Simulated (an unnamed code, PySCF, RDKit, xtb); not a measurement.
# GeSiF6: ranking a sample of isomers, part 2 of 2

Which of a sample of isomers of GeSiF6 is the most stable in the gas at 298.15 K, and what are its properties? The sample is small against all isomers, and the most stable one of this formula need not be in it.

xtb, the unnamed code and PySCF; isolated molecules. Earlier steps stand in the parts before.

### 12 Density, orbitals and dipole (PBE0/def2-SVPD)

Input file input.yaml:

```yaml
crystal:
  periodic: [false, false, false]
  atoms:
    - {symbol: F, position_ang: [2.053667, -0.873403, -2.464085]}
    - {symbol: F, position_ang: [0.006256, 0.709460, -2.188516]}
    - {symbol: F, position_ang: [0.109589, -0.947547, -4.192761]}
    - {symbol: F, position_ang: [-0.163900, -3.976141, -1.799061]}
    - {symbol: F, position_ang: [-0.269876, -2.226869, 0.318939]}
    - {symbol: F, position_ang: [-2.324996, -2.302711, -1.505323]}
    - {symbol: Ge, position_ang: [-0.617571, -2.382176, -1.354215]}
    - {symbol: Si, position_ang: [0.476167, -0.741112, -2.654781]}
basis:
  gaussian:
    orbitals: def2-SVPD
hamiltonian:
  xc: pbe0
output: {forces: true, orbitals: {seedname: orbitals}}
```

On the command line:

```bash
$ dft run input.yaml --threads 2 --pin off --max-ram 6090MiB --events-out events.jsonl --progress --plain --runs-dir runs
```

Output, cut to the lines that bear on the results:

```text
Warning: RAYON_NUM_THREADS=2 ignored (pool sized by the plan → 2); use --threads N
Functional definition: PBE0
  name "PBE0"
[...]
1799 factors; their error is unknown
[...]
mean field -80658.28871506 eV, -2964.1374381266 hartree, gradient 6.7e-5 eV, S^2 0.000000; 0 other end points of the search recorded, 0 dependent functions left out
[...]
reference -80658.28875930 eV, -2964.1374397527 hartree; 50, 50 occupied and 150, 150 virtual orbitals, 1799 factors
Total energy: -80658.28875930 eV, -2964.1374397527 hartree
Atom 0 at     2.053667    -0.873403    -2.464085 Å, force     0.264762    -0.010721     0.022423 eV/Å
Atom 1 at     0.006256     0.709460    -2.188516 Å, force    -0.069424     0.247604     0.067430 eV/Å
Atom 2 at     0.109589    -0.947547    -4.192761 Å, force    -0.052632    -0.022813    -0.259453 eV/Å
Atom 3 at    -0.163900    -3.976141    -1.799061 Å, force     0.062678    -0.246606    -0.060213 eV/Å
Atom 4 at    -0.269876    -2.226869     0.318939 Å, force     0.046752     0.015335     0.256593 eV/Å
Atom 5 at    -2.324996    -2.302711    -1.505323 Å, force    -0.260941     0.003921    -0.016309 eV/Å
Atom 6 at    -0.617571    -2.382176    -1.354215 Å, force     0.068811     0.103361    -0.082003 eV/Å
Atom 7 at     0.476167    -0.741112    -2.654781 Å, force    -0.060005    -0.090082     0.071531 eV/Å
Dipole moment:     0.159625     0.239414    -0.189776 e Å
```

Run time: 10 s. Hardware: 2 threads of Intel Xeon Platinum 8375C at 2.90GHz (Ice Lake), shared host; peak memory 0.85 GiB.

### 13 Electronic excitations (TD-CAM-B3LYP/def2-SVPD)

An in-house driver calls PySCF's response routines at TD-CAM-B3LYP/def2-SVPD; it has no typed input.

Output:

```text
coarse grid: 45632 points
cycle   1  E = -2964.7978220424  dE =  1.486e-01  |g| = 1.286e+00  |ddm| = 4.214e+00
cycle   2  E = -2964.5524656063  dE =  2.454e-01  |g| = 1.872e+00  |ddm| = 3.660e+00
cycle   3  E = -2965.0899167233  dE = -5.375e-01  |g| = 7.614e-02  |ddm| = 1.783e+00
cycle   4  E = -2965.0906928131  dE = -7.761e-04  |g| = 4.014e-02  |ddm| = 1.735e-01
cycle   5  E = -2965.0909250749  dE = -2.323e-04  |g| = 1.204e-02  |ddm| = 3.479e-02
cycle   6  E = -2965.0909495591  dE = -2.448e-05  |g| = 2.786e-03  |ddm| = 1.492e-02
cycle   7  E = -2965.0909506949  dE = -1.136e-06  |g| = 6.561e-04  |ddm| = 3.235e-03
final grid: 94592 points
cycle   8  E = -2965.0910468493  dE = -1.036e-07  |g| = 6.275e-04  |ddm| = 2.011e-03
cycle   9  E = -2965.0910468456  dE =  3.695e-09  |g| = 6.741e-04  |ddm| = 1.305e-03
cycle  10  E = -2965.0910468895  dE = -4.396e-08  |g| = 6.036e-05  |ddm| = 6.540e-04
cycle  11  E = -2965.0910468902  dE = -6.248e-10  |g| = 1.621e-05  |ddm| = 5.530e-05
converged SCF energy = -2965.0910468902

Static polarisability (au): isotropic 49.586, principal 46.802 46.804 55.153

Singlet excitations
state   eV       nm        f      main configurations
  1   8.4933    146.0   0.09890   H->L 0.66, H->L+1 0.28
  2   8.4934    146.0   0.09889   H->L+1 0.66, H->L 0.28
  3   8.8421    140.2   0.50698   H->L+2 0.95
  4   9.5006    130.5   0.00000   H-1->L+2 0.79
  5   9.7836    126.7   0.00921   H-3->L+2 0.22, H-2->L+2 0.14, H-5->L+2 0.14
  6   9.7838    126.7   0.00912   H-2->L+2 0.23, H-3->L+2 0.14, H-4->L+2 0.14
  7   9.8602    125.7   0.06716   H-1->L 0.39, H-2->L+2 0.20, H-1->L+1 0.09
  8   9.8605    125.7   0.06710   H-1->L+1 0.39, H-3->L+2 0.20, H-1->L 0.09

Triplet excitations (Tamm-Dancoff, eV): 7.2851 7.2852 7.4298
```

The roots found:

```
excited state  energy (eV)  strength
            1        8.493    0.0989
            2        8.493    0.0989
            3        8.842    0.5070
            4        9.501    0.0000
            5        9.784    0.0092
            6        9.784    0.0091
            7        9.860    0.0672
            8        9.861    0.0671
```

### 14 NMR shieldings (GIAO PBE0/pcSseg-1)

An in-house driver calls PySCF's response routines at GIAO PBE0/pcSseg-1; it has no typed input.

Output:

```text
coarse grid: 45632 points
cycle   1  E = -2964.3223218229  dE =  1.883e-01  |g| = 1.563e+00  |ddm| = 3.069e+00
cycle   2  E = -2963.7413421314  dE =  5.810e-01  |g| = 2.527e+00  |ddm| = 2.346e+00
cycle   3  E = -2964.6413923829  dE = -9.001e-01  |g| = 1.668e-01  |ddm| = 1.536e+00
cycle   4  E = -2964.6443132184  dE = -2.921e-03  |g| = 8.121e-02  |ddm| = 1.079e-01
cycle   5  E = -2964.6450520878  dE = -7.389e-04  |g| = 1.746e-02  |ddm| = 4.199e-02
cycle   6  E = -2964.6450905264  dE = -3.844e-05  |g| = 3.918e-03  |ddm| = 9.929e-03
cycle   7  E = -2964.6450922480  dE = -1.722e-06  |g| = 5.305e-04  |ddm| = 2.706e-03
final grid: 94592 points
cycle   8  E = -2964.6451597013  dE = -8.299e-08  |g| = 4.681e-04  |ddm| = 9.586e-04
cycle   9  E = -2964.6451596993  dE =  2.063e-09  |g| = 5.139e-04  |ddm| = 7.156e-04
cycle  10  E = -2964.6451597273  dE = -2.802e-08  |g| = 5.936e-05  |ddm| = 3.246e-04
cycle  11  E = -2964.6451597277  dE = -4.552e-10  |g| = 1.643e-05  |ddm| = 4.324e-05
converged SCF energy = -2964.6451597277

GIAO shielding tensors (ppm)
atom      isotropic    diamagn.    paramagn.     s11        s22        s33       span
  0 F      294.362     468.182    -173.820    231.772    256.500    394.813    163.041
  1 F      294.361     472.414    -178.052    231.772    256.497    394.815    163.043
  2 F      294.364     462.719    -168.355    231.771    256.500    394.821    163.050
  3 F      304.727     474.184    -169.456    230.890    282.492    400.800    169.910
  4 F      304.751     480.819    -176.068    230.896    282.552    400.805    169.909
  5 F      304.732     477.087    -172.354    230.881    282.519    400.798    169.916
  6 Ge    1396.528    2759.528   -1362.999   1387.510   1387.515   1414.559     27.048
  7 Si     418.131     875.313    -457.182    414.595    419.897    419.902      5.307
```

Isotropic shieldings, averaged over atoms that the bond graph makes equivalent (absolute, not shifts):

```
     atoms  shielding (ppm)
F1, F2, F3            294.4
F4, F5, F6            304.7
       Ge7           1396.5
       Si8            418.1
```

### 15 The cation at the same geometry (PBE0/def2-SVPD)

input.yaml: that of step 12 with these lines changed.

```diff
@@ -14,4 +14,7 @@
     orbitals: def2-SVPD
+total_charge: 1
+magnetization:
+  spin_polarized: true
+  initial_magnetization: 1
 hamiltonian:
   xc: pbe0
-output: {forces: true, orbitals: {seedname: orbitals}}
```

On the command line:

```bash
$ dft run input.yaml --threads 2 --pin off --max-ram 6090MiB --events-out events.jsonl --progress --plain --runs-dir runs
```

Output:

```text
Warning: RAYON_NUM_THREADS=2 ignored (pool sized by the plan → 2); use --threads N
Functional definition: PBE0
  name "PBE0"
  parameter a = 0.25
  parameter kappa = 0.804
  parameter beta = 0.06672455060314922
  exchange = (1 - a)*pbe_x(kappa = kappa, mu = beta*pi^2/3) + a*exact_x
  correlation = pbe_c(beta = beta)
1922 factors; integrals over basis functions are off by at most 4.2e-4 eV
mean field evaluation 1: about -80627.6532 eV, gradient 7.3e1 eV
mean field evaluation 2: about -80564.7807 eV, gradient 1.6e2 eV
mean field evaluation 4: about -80644.5780 eV, gradient 1.2e1 eV
mean field evaluation 8: about -80645.1269 eV, gradient 7.6e-1 eV
mean field evaluation 16: about -80645.1306 eV, gradient 3.4e-3 eV
mean field -80645.13057970 eV, -2963.6538855711 hartree, gradient 2.3e-5 eV, S^2 0.756442; 2 other end points of the search recorded, 0 dependent functions left out
reference -80645.13062950 eV, -2963.6538874013 hartree; 50, 49 occupied and 150, 151 virtual orbitals, 1922 factors
Total energy: -80645.13062950 eV, -2963.6538874013 hartree
```

It took 17 s on 2 threads of Intel Xeon Platinum 8375C at 2.90GHz (Ice Lake), shared host; peak memory 1.1 GiB.

Difference from the parent: 13.16 eV.

### 16 The anion at the same geometry (PBE0/def2-SVPD)

input.yaml: that of step 15 with these lines changed.

```diff
@@ -14,3 +14,3 @@
     orbitals: def2-SVPD
-total_charge: 1
+total_charge: -1
 magnetization:
@@ -20 +20,3 @@
   xc: pbe0
+scf:
+  lower_state_search: "off"
```

On the command line:

```bash
$ dft run input.yaml --threads 2 --pin off --max-ram 6090MiB --events-out events.jsonl --progress --plain --runs-dir runs
```

Output, cut to the lines that bear on the results:

```text
Warning: RAYON_NUM_THREADS=2 ignored (pool sized by the plan → 2); use --threads N
Functional definition: PBE0
  name "PBE0"
[...]
1922 factors; integrals over basis functions are off by at most 4.2e-4 eV
[...]
mean field -80657.93172868 eV, -2964.1243191193 hartree, gradient 9.5e-6 eV, S^2 0.752109; 0 other end points of the search recorded, 0 dependent functions left out
reference -80657.93176836 eV, -2964.1243205776 hartree; 51, 50 occupied and 149, 150 virtual orbitals, 1922 factors
Total energy: -80657.93176836 eV, -2964.1243205776 hartree
Checks for a lower state left out: stability, starts, cluster_reference, orbital_swaps, neighbouring_geometries, increment
```

Wall time 34 s (2 threads of Intel Xeon Platinum 8375C at 2.90GHz (Ice Lake), shared host); peak memory 1 GiB.

Parent less the species with the added electron: -0.36 eV. The extra electron isn't bound at this geometry, so the number measures the basis, not the molecule.

### 17 The triplet at the same geometry (PBE0/def2-SVPD)

input.yaml: that of step 16 with these lines changed.

```diff
@@ -14,9 +14,6 @@
     orbitals: def2-SVPD
-total_charge: -1
 magnetization:
   spin_polarized: true
-  initial_magnetization: 1
+  initial_magnetization: 2
 hamiltonian:
   xc: pbe0
-scf:
-  lower_state_search: "off"
```

On the command line:

```bash
$ dft run input.yaml --threads 2 --pin off --max-ram 6090MiB --events-out events.jsonl --progress --plain --runs-dir runs
```

Output:

```text
Warning: RAYON_NUM_THREADS=2 ignored (pool sized by the plan → 2); use --threads N
Functional definition: PBE0
  name "PBE0"
  parameter a = 0.25
  parameter kappa = 0.804
  parameter beta = 0.06672455060314922
  exchange = (1 - a)*pbe_x(kappa = kappa, mu = beta*pi^2/3) + a*exact_x
  correlation = pbe_c(beta = beta)
1922 factors; integrals over basis functions are off by at most 4.2e-4 eV
mean field evaluation 1: about -80641.3303 eV, gradient 5.3e1 eV
mean field evaluation 2: about -80614.4355 eV, gradient 1.1e2 eV
mean field evaluation 4: about -80650.6984 eV, gradient 6.0e0 eV
mean field evaluation 8: about -80650.8924 eV, gradient 1.9e-1 eV
mean field evaluation 16: about -80650.8929 eV, gradient 5.5e-3 eV
mean field evaluation 32: about -80651.2305 eV, gradient 2.4e-5 eV
mean field evaluation 64: about -80651.2306 eV, gradient 5.0e-6 eV
mean field -80651.23055836 eV, -2963.8780556523 hartree, gradient 2.6e-6 eV, S^2 2.003992; 8 other end points of the search recorded, 0 dependent functions left out
reference -80651.23060399 eV, -2963.8780573292 hartree; 51, 49 occupied and 149, 151 virtual orbitals, 1922 factors
Total energy: -80651.23060399 eV, -2963.8780573292 hartree
```

Wall time 1.7 min (2 threads of Intel Xeon Platinum 8375C at 2.90GHz (Ice Lake), shared host); peak memory 1.2 GiB.

It lies 7.06 eV above the singlet.

### 18 What came out

What follows sums up all 2 parts.

| quantity | value |
| --- | --- |
| lowest structure found | F[Si](F)(F)[Ge]([F])([F])[F], singlet |
| funnel | 2 starts, 1 minima at GFN2-xTB, 2 screening runs, 2 relaxed, 1 ranked |
| dipole moment (PBE0/def2-SVPD) | 1.66 D |
| HOMO energy (PBE0/def2-SVPD) | -10.97 eV |
| LUMO energy (PBE0/def2-SVPD) | -1.49 eV |
| HOMO–LUMO gap (PBE0/def2-SVPD) | 9.48 eV |
| lowest excitation (TD-CAM-B3LYP/def2-SVPD) | 8.49 eV (f = 0.099) |
| lowest triplet excitation, same level, Tamm-Dancoff | 7.29 eV |
| vertical ionisation energy | 13.16 eV |
| vertical electron affinity | -0.36 eV (unbound: the value depends on the basis) |
| vertical triplet less singlet | +7.06 eV |

In words: The search ends on `F[Si](F)(F)[Ge]([F])([F])[F]`. The search is not exhaustive (a finite list of starts, one conformer a finalist), so a lower isomer can't be ruled out. Only 1 drawn pattern was tried, so whole families of isomers are missing, and the result ranks this sample alone.
